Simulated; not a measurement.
# In2Co: one candidate of a structure search, part 2 of 2

Aim: relax a trial structure of In2Co and see where it ends.

DFT PBE, scalar-relativistic, plane waves, PAW. Earlier steps stand in the parts before.

**4. Another rough relaxation**

The end of the coarse run is made exact in the group found at a tolerance of 0.06 Å and reduced to its primitive cell.

File input.yaml:

```yaml
crystal:
  lattice:
    - [5.1263799442, 0.0, 0.0]
    - [-2.5631899721, 4.4395752611, 0.0]
    - [0.0, 0.0, 5.7293057507]
  atoms:
    - { symbol: In, position: [0.3333333333, 0.6666666667, 0.0] }
    - { symbol: In, position: [0.6666666667, 0.3333333333, 0.0] }
    - { symbol: In, position: [0.0, 0.0, 0.0] }
    - { symbol: In, position: [0.0, 0.0, 0.5] }
    - { symbol: Co, position: [0.3333333333, 0.6666666667, 0.5], spin: 1.99 }
    - { symbol: Co, position: [0.6666666667, 0.3333333333, 0.5], spin: 1.99 }
basis:
  ecutwfc: 420
kpoints:
  mp_grid: { grid: [6, 6, 4] }
hamiltonian:
  xc: pbe
scf:
  occupations: { method: gaussian, width: 0.1 }
  lower_state_search: "off"
output:
  forces: true
  stress: true
  eigenvalues: true
  populations: true
magnetization:
  spin_polarized: true
relax:
  adjacent_minimum: "off"
  f_tol: 0.04
  max_steps: 70
  cell: { stress_tol: 0.4 }
```

Launch:

```console
$ dft run input.yaml --threads 4 --pin off --max-ram 8192MiB --backend cpu --events-out ev --progress --plain --runs-dir out
```

The program printed, cut to the lines that bear on the results:

```text
Warning: RAYON_NUM_THREADS=4 ignored (pool sized by the plan → 4); use --threads N
[...]
Pseudopotentials: kind: paw
Pseudopotential: In, paw, valence charge 13, recommended cutoff 420 eV (normal), In.paw
Pseudopotential: Co, paw, valence charge 17, recommended cutoff 420 eV (normal), Co.paw
Functional definition: PBE
[...]
Crystal: 6 atoms, lattice volume = 130.393 Å³
Basis set: ecut = 420 eV, 2581 PW (Γ), exchange–correlation on 72×72×80 points (8 copies of the dense FFT grid, shifted against one another)
Bands: 54, of which v1, the nominal top of the filled ones, is band 43 counted from 1 (42 counted from 0)
Symmetry: 24 space group operations
Space group: P6/mmm (ITA 191), of the structure as read, at distance tolerance 5.1e-5 Å
Magnetic group: BNS 191.233 (UNI 1463), of the structure as read, at distance tolerance 5.1e-5 Å
k-points: 21 of 144
[...]
Starting moments: Σ|m| = 3.98 μB on 2 of 6 sites
[...]
  F+E_penalty+E_count = -32639.67087886 eV   max|allowed force component| = 1.111e-16 eV/Å   (the final SCF, on the basis selected at the relaxed cell)
  cell:  # Å, volume = 130.3930 Å³
    - [5.126379944183688, 0.0, 0.0]
    - [-2.563189972091844, 4.439575261114126, 0.0]
    - [0.0, 0.0, 5.7293057507]
  atoms:
    - { symbol: In, position: [0.33333333333333326, 0.6666666666666665, 0.0] }
    - { symbol: In, position: [0.6666666666666665, 0.33333333333333326, 0.0] }
    - { symbol: In, position: [0.0, 0.0, 0.0] }
    - { symbol: In, position: [0.0, 0.0, 0.49999999999999994] }
    - { symbol: Co, position: [0.33333333333333326, 0.6666666666666665, 0.49999999999999994] }
    - { symbol: Co, position: [0.6666666666666665, 0.33333333333333326, 0.49999999999999994] }
--- Löwdin populations: 6 sites ---
  site symbol       q [e]    m [muB]
     0     In     13.1126    -0.0122
     1     In     13.1126    -0.0122
     2     In     13.0607     0.0406
     3     In     13.4260    -0.1089
     4     Co     16.4792     1.7457
     5     Co     16.4792     1.7457
  spilling = 0.003834 (of n_electrons = 86.000000)
```

Run time: 13 s. Hardware: 4 threads of AMD EPYC 7R43 (Zen 3), shared host; peak memory 0.68 GiB.

Step by step:

| step | energy from step 1 (eV/cell) | largest force component (eV/Å) | pressure (GPa) | volume (Å³) |
| --- | --- | --- | --- | --- |
| 1 | 0.0000 | 0.0000 | 0.21 | 130.39 |
| 2 | 0.0000 | 0.0000 | 0.21 | 130.39 |

Step 1 is the start. Step 2 repeats the geometry before it on a plane-wave basis chosen anew for that cell, so its energy need not be comparable with the rows above.

|  | before | after | change |
| --- | --- | --- | --- |
| a (Å) | 5.126 | 5.126 | 0.0 % |
| b (Å) | 5.126 | 5.126 | 0.0 % |
| c (Å) | 5.729 | 5.729 | 0.0 % |
| volume (Å³/atom) | 21.73 | 21.73 | 0.0 % |
| shortest distance (Å) | 2.865 | 2.865 | 0.0 % |
| space group (0.01 Å) | P6/mmm | P6/mmm | same |

Forces and stress were held to the start's 24 operations: a distortion of lower symmetry was not tested.

Site by site:

| atom | moment in the atom's sphere (μB) | Löwdin electrons |
| --- | --- | --- |
| In1 | 0.01 | 13.11 |
| In2 | 0.01 | 13.11 |
| In3 | 0.02 | 13.06 |
| In4 | -0.02 | 13.43 |
| Co5 | 1.75 | 16.48 |
| Co6 | 1.75 | 16.48 |

The Löwdin counts miss 0.33 of the 86 electrons, which the atomic orbitals do not span, so they are no charges.

**5. Final relaxation**

The end of the coarse run is made exact in the group found at a tolerance of 0.06 Å and reduced to its primitive cell.

File input.yaml:

```yaml
crystal:
  lattice:
    - [5.1263799442, 0.0, 0.0]
    - [-2.5631899721, 4.4395752611, 0.0]
    - [0.0, 0.0, 5.7293057507]
  atoms:
    - { symbol: In, position: [0.3333333333, 0.6666666667, 0.0] }
    - { symbol: In, position: [0.6666666667, 0.3333333333, 0.0] }
    - { symbol: In, position: [0.0, 0.0, 0.0] }
    - { symbol: In, position: [0.0, 0.0, 0.5] }
    - { symbol: Co, position: [0.3333333333, 0.6666666667, 0.5], spin: 1.92 }
    - { symbol: Co, position: [0.6666666667, 0.3333333333, 0.5], spin: 1.92 }
basis:
  ecutwfc: 420
kpoints:
  mp_grid: { grid: [12, 12, 8] }
hamiltonian:
  xc: pbe
scf:
  occupations: { method: gaussian, width: 0.1 }
output:
  forces: true
  stress: true
  eigenvalues: true
  populations: true
  write_density: true
  write_potential: true
  elf: true
  volumetric_format: npy
magnetization:
  spin_polarized: true
relax:
  adjacent_minimum: "off"
  f_tol: 0.01
  max_steps: 80
  cell: { stress_tol: 0.05 }
```

Launch:

```console
$ dft run input.yaml --threads 4 --pin off --max-ram 8192MiB --backend cpu --events-out ev --progress --plain --runs-dir out
```

The program printed:

```text
Warning: RAYON_NUM_THREADS=4 ignored (pool sized by the plan → 4); use --threads N
[... 9 set-up lines as earlier in the session ...]
Crystal: 6 atoms, lattice volume = 130.393 Å³
Basis set: ecut = 420 eV, 2581 PW (Γ), exchange–correlation on 72×72×80 points (8 copies of the dense FFT grid, shifted against one another)
Bands: 54, of which v1, the nominal top of the filled ones, is band 43 counted from 1 (42 counted from 0)
[... 2 set-up lines as earlier in the session ...]
Magnetic group: BNS 191.233 (UNI 1463), of the structure as read, at distance tolerance 5.1e-5 Å
k-points: 95 of 1152
[... 6 set-up lines as earlier in the session ...]
Starting moments: Σ|m| = 3.84 μB on 2 of 6 sites
[... 2 set-up lines as earlier in the session ...]
SCF iter   1: F=—  HF=-32637.830936 eV  |F-HF|=—  |Δ(HF+E_count)|=         —  Δρ=2.46e-2 (↑2.46e-2 ↓1.42e-2)  dr2=3.08e0  dr2_m=7.54e-2  M=3.607 μB ∫|m|=3.960 μB  β_m=0.30  ethr=3.10e-3  ⟨swp⟩=6.7  Hψ=39258  notcnv=0  defer=60
Mixer restart at iter 1: flushing history
preconditioner: auto → Kerker (q_TF=auto, 2.545 Å⁻¹)  [metal: Δε(μ)=0.001 eV  Ē_g=12.149 eV  σ=0.100 eV  W_gap=0.00  n_scr=28 (ndim 8)  ℏωp=27.2 eV  f_vac=0.000  D(μ)=10.16/eV (n_scr^D=120)]
spin=Collinear: Kerker preconditioning applied to the charge; magnetization (m = ρ↑ − ρ↓) channel mixes plain (no charge-response kernel on spin).
SCF iter   2: F=—  HF=-32638.971789 eV  |F-HF|=—  |Δ(HF+E_count)|=    1.14e0  Δρ=1.25e-2 (↑1.25e-2 ↓1.04e-2)  dr2=1.64e0  dr2_m=2.37e-2  M=3.552 μB ∫|m|=3.959 μB  β_m=0.50  ethr=3.10e-3  ⟨swp⟩=2.0  Hψ=13880  notcnv=0  defer=634
SCF iter   3: F=—  HF=-32639.750922 eV  |F-HF|=—  |Δ(HF+E_count)|=   7.79e-1  Δρ=1.25e-2 (↑6.62e-3 ↓1.25e-2)  dr2=1.06e0  dr2_m=1.40e-2  M=3.342 μB ∫|m|=3.870 μB  β_m=0.55  ethr=1.91e-3  ⟨swp⟩=2.7  Hψ=13290  notcnv=0  defer=634
SCF iter   4: F=—  HF=-32639.664610 eV  |F-HF|=—  |Δ(HF+E_count)|=   8.63e-2  Δρ=8.62e-3 (↑8.62e-3 ↓3.06e-3)  dr2=1.04e-1  dr2_m=1.76e-2  M=3.257 μB ∫|m|=3.858 μB  β_m=0.70  ethr=1.24e-3  ⟨swp⟩=3.0  Hψ=16026  notcnv=0  defer=646
SCF iter   5: F=—  HF=-32639.712342 eV  |F-HF|=—  |Δ(HF+E_count)|=         —  Δρ=9.57e-3 (↑2.85e-3 ↓9.57e-3)  dr2=1.26e-1  dr2_m=1.51e-2  M=3.418 μB ∫|m|=3.990 μB  β_m=0.70  ethr=1.20e-4  ⟨swp⟩=2.0  Hψ=15094  notcnv=0  defer=660
Mixer restart at iter 5: flushing history
SCF iter   6: F=—  HF=-32639.777612 eV  |F-HF|=—  |Δ(HF+E_count)|=   6.53e-2  Δρ=5.76e-3 (↑5.76e-3 ↓2.39e-3)  dr2=3.06e-2  dr2_m=4.19e-3  M=3.429 μB ∫|m|=3.991 μB  β_m=0.61  ethr=1.20e-4  ⟨swp⟩=2.0  Hψ=19852  notcnv=0  defer=667
SCF iter   7: F=—  HF=-32639.754101 eV  |F-HF|=—  |Δ(HF+E_count)|=   2.35e-2  Δρ=5.28e-3 (↑6.23e-4 ↓5.28e-3)  dr2=4.03e-2  dr2_m=7.07e-3  M=3.480 μB ∫|m|=4.049 μB  β_m=0.73  ethr=3.56e-5  ⟨swp⟩=2.0  Hψ=21562  notcnv=0  defer=655
SCF iter   8: F=—  HF=-32639.756391 eV  |F-HF|=—  |Δ(HF+E_count)|=   2.29e-3  Δρ=1.56e-3 (↑2.88e-4 ↓1.56e-3)  dr2=2.60e-3  dr2_m=5.65e-4  M=3.465 μB ∫|m|=4.032 μB  β_m=0.72  ethr=3.56e-5  ⟨swp⟩=2.0  Hψ=13390  notcnv=0  defer=655
SCF iter   9: F=—  HF=-32639.756290 eV  |F-HF|=—  |Δ(HF+E_count)|=   1.02e-4  Δρ=6.06e-4 (↑1.43e-4 ↓6.06e-4)  dr2=3.76e-4  dr2_m=7.51e-5  M=3.469 μB ∫|m|=4.034 μB  β_m=0.86  ethr=3.03e-6  ⟨swp⟩=1.9  Hψ=11818  notcnv=0  defer=650
SCF iter  10: F=—  HF=-32639.756322 eV  |F-HF|=—  |Δ(HF+E_count)|=   3.27e-5  Δρ=9.94e-5 (↑4.54e-5 ↓9.94e-5)  dr2=1.48e-5  dr2_m=2.55e-6  M=3.470 μB ∫|m|=4.034 μB  β_m=0.93  ethr=4.37e-7  ⟨swp⟩=2.0  Hψ=12100  notcnv=0  defer=650
SCF iter  11: F=—  HF=-32639.756326 eV  |F-HF|=—  |Δ(HF+E_count)|=   4.10e-6  Δρ=8.41e-5 (↑1.74e-5 ↓8.41e-5)  dr2=4.51e-6  dr2_m=2.77e-6  M=3.469 μB ∫|m|=4.033 μB  β_m=0.91  ethr=1.72e-8  ⟨swp⟩=2.1  Hψ=18396  notcnv=0  defer=650
SCF iter  12: F=—  HF=-32639.756326 eV  |F-HF|=—  |Δ(HF+E_count)|=   1.46e-7  Δρ=3.81e-5 (↑7.70e-6 ↓3.81e-5)  dr2=1.04e-6  dr2_m=5.89e-7  M=3.469 μB ∫|m|=4.033 μB  β_m=0.95  ethr=5.24e-9  ⟨swp⟩=2.0  Hψ=11894  notcnv=0  defer=650
SCF iter  13: F=—  HF=-32639.756326 eV  |F-HF|=—  |Δ(HF+E_count)|=   7.39e-8  Δρ=4.80e-6 (↑7.98e-7 ↓4.80e-6)  dr2=2.28e-8  dr2_m=6.93e-9  M=3.469 μB ∫|m|=4.033 μB  β_m=0.98  ethr=1.21e-9  ⟨swp⟩=2.0  Hψ=11898  notcnv=0  defer=650
SCF iter  14: F=-32639.756326 eV  HF=-32639.756326 eV  |F-HF|=4.46e-9  |Δ(HF+E_count)|=  6.08e-10  Δρ=1.70e-6 (↑3.43e-7 ↓1.70e-6)  dr2=5.17e-9  dr2_m=8.56e-10  M=3.469 μB ∫|m|=4.033 μB  ethr=2.65e-11  ⟨swp⟩=11.8  Hψ=65958  notcnv=0
SCF 1 converged in 14 iterations: F = -32639.756326 eV  dr2 = 5.17e-9
relax step   1: F+E_penalty+E_count = -32639.75632629 eV  Δ(F+E_penalty+E_count) = +0.000e0 eV  max|allowed force component| = 8.327e-17 eV/Å  Δτ_max = 0.0000 Å  P = +0.321 GPa  Ω = 130.393 Å³  (14 SCF iters, dr2 threshold 1.00e-7 eV, accepted)
[... 17 lines left out ...]
relax step   2: F+E_penalty+E_count = -32639.75647081 eV  Δ(F+E_penalty+E_count) = -1.445e-4 eV  max|allowed force component| = 2.795e-17 eV/Å  Δτ_max = 0.0000 Å  P = -0.171 GPa  Ω = 131.548 Å³  energy of the carried Pulay correction = -4.675e-4 eV  (9 SCF iters, dr2 threshold 4.24e-7 eV, accepted)
[... 14 lines left out ...]
relax step   3: F+E_penalty+E_count = -32639.75684741 eV  Δ(F+E_penalty+E_count) = -3.766e-4 eV  max|allowed force component| = 7.401e-17 eV/Å  Δτ_max = 0.0000 Å  P = -0.008 GPa  Ω = 131.165 Å³  energy of the carried Pulay correction = -3.139e-4 eV  (9 SCF iters, dr2 threshold 1.01e-7 eV, accepted)
[... 15 lines left out ...]
relax step   4: F+E_penalty+E_count = -32639.75715792 eV  Δ(F+E_penalty+E_count) = -3.105e-4 eV  max|allowed force component| = 5.551e-17 eV/Å  Δτ_max = 0.0000 Å  P = -0.007 GPa  Ω = 131.165 Å³  stress off target by 3.18e-2 GPa  SCF on the basis re-selected at this cell (its energy is not comparable with the rows above)  (10 SCF iters)
basis re-selected at this cell: Δ(F+E_penalty+E_count) = -3.105e-4 eV, ΔP = +0.000 GPa vs the last step (what re-selecting the basis moved, of the pressure what is left beyond the Pulay correction that the steps carried, after the strain that the cell walked since its last selection, with what the two solves' SCF thresholds leave and, on support functions, any second-order correction that the steps lacked; it is no measure of the basis error at this ecutwfc). This SCF's stress stands 3.18e-2 GPa from its target on what of the cell is left free (relax.cell.stress_tol is 5.00e-2 GPa) and its largest allowed force component is 5.55e-17 eV/Å (relax.f_tol is 1.00e-2 eV/Å): within both
SCF converged after 10 iterations
Magnetization: 3.4797 μB (44.7399 up, 41.2601 down)
Absolute magnetization: 4.0567 μB (∫|ρ↑−ρ↓|, with the PAW one-centre terms)
Spin contamination: 0.2290 ħ² per cell (⟨S²⟩ above its minimum at these occupations)
Per-site moments (μB) at R_I (Å): [(0.0030109751544382993, 1.185258450573702), (0.003010975154438185, 1.185258450573702), (0.02875400006076364, 1.185258450573702), (-0.010969069889292379, 1.185258450573702), (1.8011018340249227, 1.185258450573702), (1.801101834024923, 1.185258450573702)]
Free energy (F): -32639.757158 eV
Harris-Foulkes:  -32639.757158 eV  (|F-HF|=0.00e0)
Internal energy: -32639.713125 eV  (E = F + TS)
E sigma→0 (E₀):  -32639.735141 eV
Entropy (-TS):   -0.044033 eV (-7.339 meV/atom)
Fermi energy:    11.025775 eV
--- Per-component energies (eV) ---
  E_band       = -789.112886
  E_kinetic    = 1866.143214
  E_local      = -11824.970493  (includes V_loc(G=0)·N_el)
  E_nonlocal   = 2391.534657
  E_hartree    = 4887.662244
  E_xc         = -1175.353258
  E_vxc        = -801.630741  (∫ρ·V_xc dr)
  E_paw        = -19652.159827  (= ΣΔE_a)
  E_vpaw       = -2195.514320  (= ΣTr[D̂ρ^β])
  E_aug_tail   = 0.000233  (compensation charges beyond the density's cutoff)
  E_ewald      = -9132.569895
  E_smearing   = -0.044033  (= −TS)
  E_closure    = -0.000000  (closes the sum)
  Σ components = -32639.757158   (vs F -32639.757158, Δ=0.00e0)
--- Forces (eV/Å), atoms counted from 1 ---
  atom   1  In     0.00000000    -0.00000000    -0.00000000
  atom   2  In     0.00000000     0.00000000     0.00000000
  atom   3  In    -0.00000000     0.00000000     0.00000000
  atom   4  In     0.00000000     0.00000000     0.00000000
  atom   5  Co     0.00000000    -0.00000000     0.00000000
  atom   6  Co     0.00000000     0.00000000    -0.00000000
  max |Σ_I F_I| component: 9.25e-18 eV/Å
--- Stress (GPa, compression-positive) ---
       -0.026969       0.000000      -0.000000
        0.000000      -0.026969      -0.000000
       -0.000000      -0.000000       0.031820
  P = ⅓ Tr σ = -0.0074 GPa (-0.074 kbar)
--- Band table (eV; the first three rows and the last of 190) ---
  k-point 0 ↑: bands = ["-84.6223", "-84.6201", "-47.9422", "-47.9422", "-47.9270", "-47.9270", "-47.8753", "-47.8726", "-4.2640", "-3.9077", "-3.9077", "-3.8816", "-3.8816", "-3.7665", "-3.6878", "-3.6878", "-3.6240", "-3.6240", "-3.6154", "-3.6154", "-3.4068", "-3.3718", "-3.3718", "-3.2123", "-3.2123", "-3.1993", "-3.1993", "-3.1024", "1.3852", "5.9553", "7.5558", "8.4257", "8.4257", "8.4435", "8.8770", "8.8770", "8.9239", "8.9239", "9.0419", "9.2747", "9.2747", "9.7831", "10.6585", "10.6585", "10.6845", "10.6845", "10.8073", "13.1161", "14.3173", "14.5428", "14.5428", "14.9626", "15.3621", "15.3621"]
[... 3 lines left out ...]
--- Relaxed structure (3 steps of the walk, 3 accepted, 1 SCFs on fresh bases) ---
  F+E_penalty+E_count = -32639.75715792 eV   max|allowed force component| = 5.551e-17 eV/Å   (the final SCF, on the basis selected at the relaxed cell)
  cell:  # Å, volume = 131.1654 Å³
    - [5.133750521798673, 0.0, 0.0]
    - [-2.5668752608993364, 4.4459583685692685, 0.0]
    - [0.0, 0.0, 5.746707639145222]
  atoms:
    - { symbol: In, position: [0.33333333333333326, 0.6666666666666665, 0.0] }
    - { symbol: In, position: [0.6666666666666665, 0.33333333333333326, 0.0] }
    - { symbol: In, position: [-5.810195509030466e-35, -6.627645208233736e-36, 0.0] }
    - { symbol: In, position: [1.9315195665605013e-36, 1.3255290416467485e-35, 0.5] }
    - { symbol: Co, position: [0.33333333333333326, 0.6666666666666665, 0.5] }
    - { symbol: Co, position: [0.6666666666666665, 0.33333333333333326, 0.5] }
--- Löwdin populations: 6 sites ---
  site symbol       q [e]    m [muB]
     0     In     13.1025    -0.0239
     1     In     13.1025    -0.0239
     2     In     13.0761     0.0636
     3     In     13.4481    -0.0643
     4     Co     16.4711     1.7997
     5     Co     16.4711     1.7997
  spilling = 0.003821 (of n_electrons = 86.000000)
```

Run time: 1.7 min. Hardware: 4 threads of AMD EPYC 7R43 (Zen 3), shared host; peak memory 1.2 GiB.

Step by step:

```csv
step,energy from step 1 (eV/cell),largest force component (eV/Å),pressure (GPa),volume (Å³)
1,0.0000,0.0000,0.32,130.39
2,-0.0001,0.0000,-0.17,131.55
3,-0.0005,0.0000,-0.01,131.17
4,-0.0008,0.0000,-0.01,131.17
```

Step 1 is the start. Step 4 repeats the geometry before it on a plane-wave basis chosen anew for that cell, so its energy need not be comparable with the rows above.

|  | before | after | change |
| --- | --- | --- | --- |
| a (Å) | 5.126 | 5.134 | +0.1 % |
| b (Å) | 5.126 | 5.134 | +0.1 % |
| c (Å) | 5.729 | 5.747 | +0.3 % |
| volume (Å³/atom) | 21.73 | 21.86 | +0.6 % |
| shortest distance (Å) | 2.865 | 2.873 | +0.3 % |
| space group (0.01 Å) | P6/mmm | P6/mmm | same |

Forces and stress were held to the start's 24 operations: a distortion of lower symmetry was not tested.

Per atom:

| atom | moment in the atom's sphere (μB) | Löwdin electrons |
| --- | --- | --- |
| In1 | 0.00 | 13.10 |
| In2 | 0.00 | 13.10 |
| In3 | 0.03 | 13.08 |
| In4 | -0.01 | 13.45 |
| Co5 | 1.80 | 16.47 |
| Co6 | 1.80 | 16.47 |

The Löwdin counts miss 0.33 of the 86 electrons, which the atomic orbitals do not span, so they are no charges.

Density in a lattice plane of the grid's cell (edges 5.13 and 5.13 Å, at 0.500 of the third edge), which holds In and Co.

Values in e/Å³, 12 rows by 12 columns:
```
 6.17  1.77  0.34  0.17  0.19  0.25  0.24  0.18  0.17  0.33  1.72  5.99
 1.03  0.34  0.19  0.26  0.87  1.56  0.71  0.24  0.19  0.33  0.95  1.72
 0.23  0.17  0.26  1.85 12.23 10.37  1.34  0.24  0.17  0.22  0.33  0.33
 0.16  0.19  0.87 12.23 44.14 11.31  0.72  0.18  0.15  0.17  0.19  0.17
 0.15  0.25  1.56 10.37 11.31  1.70  0.24  0.15  0.18  0.24  0.24  0.18
 0.17  0.24  0.71  1.34  0.72  0.24  0.17  0.24  0.72  1.34  0.71  0.24
 0.15  0.18  0.24  0.24  0.18  0.15  0.24  1.70 11.31 10.37  1.56  0.25
 0.16  0.17  0.19  0.17  0.15  0.18  0.72 11.31 44.14 12.23  0.87  0.19
 0.23  0.33  0.33  0.22  0.17  0.24  1.34 10.37 12.23  1.85  0.26  0.17
 1.03  1.72  0.95  0.33  0.19  0.24  0.71  1.56  0.87  0.26  0.19  0.34
 6.17  5.99  1.72  0.33  0.17  0.18  0.24  0.25  0.19  0.17  0.34  1.77
12.48  6.17  1.03  0.23  0.16  0.15  0.17  0.15  0.16  0.23  1.03  6.17
```
Columns run along the first of these edges and rows up along the second, over one cell in 12 and 12 even steps from the bottom left corner. Atoms in the plane (fractional): In at (0.00, 0.00), Co at (0.33, 0.67), Co at (0.67, 0.33).

ELF in the same plane.

Values, 12 rows by 12 columns:
```
0.04 0.23 0.25 0.32 0.24 0.19 0.19 0.24 0.33 0.25 0.23 0.04
0.26 0.25 0.29 0.17 0.19 0.26 0.18 0.16 0.30 0.25 0.27 0.23
0.29 0.32 0.17 0.27 0.70 0.71 0.23 0.16 0.33 0.29 0.25 0.25
0.36 0.24 0.19 0.70 0.97 0.71 0.18 0.24 0.36 0.33 0.30 0.33
0.33 0.19 0.26 0.71 0.71 0.26 0.19 0.32 0.24 0.16 0.16 0.24
0.33 0.19 0.18 0.23 0.18 0.19 0.33 0.19 0.18 0.23 0.18 0.19
0.33 0.24 0.16 0.16 0.24 0.32 0.19 0.26 0.71 0.71 0.26 0.19
0.36 0.33 0.30 0.33 0.36 0.24 0.18 0.71 0.97 0.70 0.19 0.24
0.29 0.25 0.25 0.29 0.33 0.16 0.23 0.71 0.70 0.27 0.17 0.32
0.26 0.23 0.27 0.25 0.30 0.16 0.18 0.26 0.19 0.17 0.29 0.25
0.04 0.04 0.23 0.25 0.33 0.24 0.19 0.19 0.24 0.32 0.25 0.23
0.00 0.04 0.26 0.29 0.36 0.33 0.33 0.33 0.36 0.29 0.26 0.04
```
Columns run along the first of these edges and rows up along the second, over one cell in 12 and 12 even steps from the bottom left corner. Atoms in the plane (fractional): In at (0.00, 0.00), Co at (0.33, 0.67), Co at (0.67, 0.33).

Both are smooth fields of the valence electrons: close to the nuclei they are not physical.

Spin density (up less down) in a lattice plane of the grid's cell (edges 5.13 and 5.13 Å, at 0.500 of the third edge), which holds In and Co.

Ten even steps from '0' (-0.02 e/Å³) to '9' (5.55 e/Å³):
```
000000000000000000000000
000000000000000000000000
000000000000000000000000
000000000000000000000000
000000012320000000000000
000000148730000000000000
000000379510000000000000
000001243100000000000000
000000110000000000000000
000000000000000000000000
000000000000000001100000
000000000000000134210000
000000000000001597300000
000000000000003784100000
000000000000002321000000
000000000000000000000000
000000000000000000000000
000000000000000000000000
000000000000000000000000
000000000000000000000000
```
Columns run along the first of these edges and rows up along the second, over one cell in 24 and 20 even steps from the bottom left corner. Atoms in the plane (fractional): In at (0.00, 0.00), Co at (0.33, 0.67), Co at (0.67, 0.33).

**6. What came out**

The summary covers parts 1 to 2. Changes of volume or cell count from the first structure of part 1.

```
                              quantity                                                                       value
symmetry at the end (tolerance 0.05 Å)                                                space group P6/mmm (No. 191)
                     conventional cell  a = 5.134 Å, b = 5.134 Å, c = 5.747 Å, α = 90.00°, β = 90.00°, γ = 120.00°
                                volume                                                               21.86 Å³/atom
              energy over the elements                                                               +0.66 eV/atom
                       gap on the mesh                                                                none (metal)
                          total moment                                                                3.48 μB/cell
```

In words: The space group P6/mmm (No. 191) is kept, and the volume per atom shrinks by 13.3 % from the first guess. The formation energy is positive, so the separate elements lie lower. No finished test with a distortion of lower symmetry is shown, so the end may be a saddle point. Other magnetic orders were not searched.
